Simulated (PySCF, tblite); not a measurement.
**C₅H₉BF₃P: geometry, infrared bands and NMR shifts**

What infrared bands and NMR shifts should C₅H₉BF₃P (`C#C[P@H+](CCC)[B-](F)(F)F`) show?

Computed with tblite 0.8.0 and PySCF 2.14.0, with density-fitted response routines of our own, on a single molecule in the gas phase. Atoms are numbered from 0 throughout.

**1. The starting structure**

19 atoms, charge 0, multiplicity 1; geometry from: force field or distance geometry start.

Bonds of the start (Å): C0–C1 1.19, C1–P2 1.78, P2–C3 1.82, C3–C4 1.53, C4–C5 1.53, P2–B6 1.90, B6–F7 1.45, B6–F8 1.45, B6–F9 1.46, C0–H10 1.06, P2–H11 1.40, C3–H12 1.11, C3–H13 1.10, C4–H14 1.12, C4–H15 1.11, C5–H16 1.11, C5–H17 1.11, C5–H18 1.11.

**2. Geometry optimisation with GFN2-xTB**

The job: settings as JSON, then the geometry in Å.

```
{"job": {"kind": "relax", "xc": "GFN2-xTB", "basis": "xTB"}, "charge": 0, "multiplicity": 1}
C     -2.356800     2.147800     0.602800
C     -1.853500     1.070100     0.508000
P     -1.081800    -0.524500     0.394600
C      0.554600    -0.359000    -0.377500
C      1.481400     0.463800     0.526300
C      2.867000     0.585800    -0.101800
B     -2.178400    -1.646700    -0.676000
F     -3.490400    -1.758300    -0.063800
F     -2.300000    -1.090400    -2.005900
F     -1.575800    -2.969100    -0.753300
H     -2.822100     3.101900     0.677200
H     -0.967900    -1.085600     1.677500
H      0.973600    -1.383000    -0.496300
H      0.450900     0.114100    -1.367100
H      1.056800     1.493700     0.654900
H      1.570600    -0.012500     1.530300
H      2.812200     1.087400    -1.087300
H      3.521000     1.189300     0.564200
H      3.328800    -0.415500    -0.214400
```

Run with:

```bash
OMP_NUM_THREADS=1 python probes_run.py task.json out
```

This one command runs all jobs of the session in turn.

**Question.** This job is followed by: GFN2-xTB harmonic vibrations, gas phase; GIAO PBE0/pcSseg-1 NMR shielding, non-relativistic, gas phase. Predict these results of the whole session: strongest single infrared mode (GFN2-xTB); zero-point energy (GFN2-xTB); 13C shifts against TMS (PBE0/pcSseg-1); 1H shifts against TMS (PBE0/pcSseg-1, means over atoms taken as alike); 31P shifts against H3PO4 (PBE0/pcSseg-1); 11B shifts against BF3·OEt2 (PBE0/pcSseg-1); 19F shifts against CFCl3 (PBE0/pcSseg-1, means over atoms taken as alike).

As calculated:

| quantity | value |
| --- | --- |
| strongest single infrared mode (GFN2-xTB) | 500 cm⁻¹, 523 km/mol |
| zero-point energy (GFN2-xTB) | 83.0 kcal/mol |
| 13C shifts against TMS (PBE0/pcSseg-1) | 106.8, 74.8, 26.8, 25.9, 18.0 ppm |
| 1H shifts against TMS (PBE0/pcSseg-1, means over atoms taken as alike) | 4.62, 2.44, 2.09, 1.85, 1.70, 1.30, 1.21 ppm |
| 31P shifts against H3PO4 (PBE0/pcSseg-1) | -88.9 ppm |
| 11B shifts against BF3·OEt2 (PBE0/pcSseg-1) | 0.2 ppm |
| 19F shifts against CFCl3 (PBE0/pcSseg-1, means over atoms taken as alike) | -134.0 ppm |

What this shows: Relaxing lowered the energy by 0.652 eV in 71 steps; the close pair that moved most is P2–B6, from 1.899 to 2.154 Å. All 51 modes are real, so the xTB geometry is a minimum. The strongest single mode, at 500 cm⁻¹, moves mainly B6. Unscaled tight-binding wavenumbers are off by several per cent, some by more. Its intensities can rank the bands wrongly. At PBE0/pcSseg-1: Shielding is most anisotropic at C1 (span 276 ppm, paramagnetic term -159 ppm).

Wall-clock times with 19 atoms in the input: PBE0/pcSseg-1 NMR shielding in PySCF, 43 s, on one thread of Arm Neoverse V1. The hosts were shared, so the times are rough.
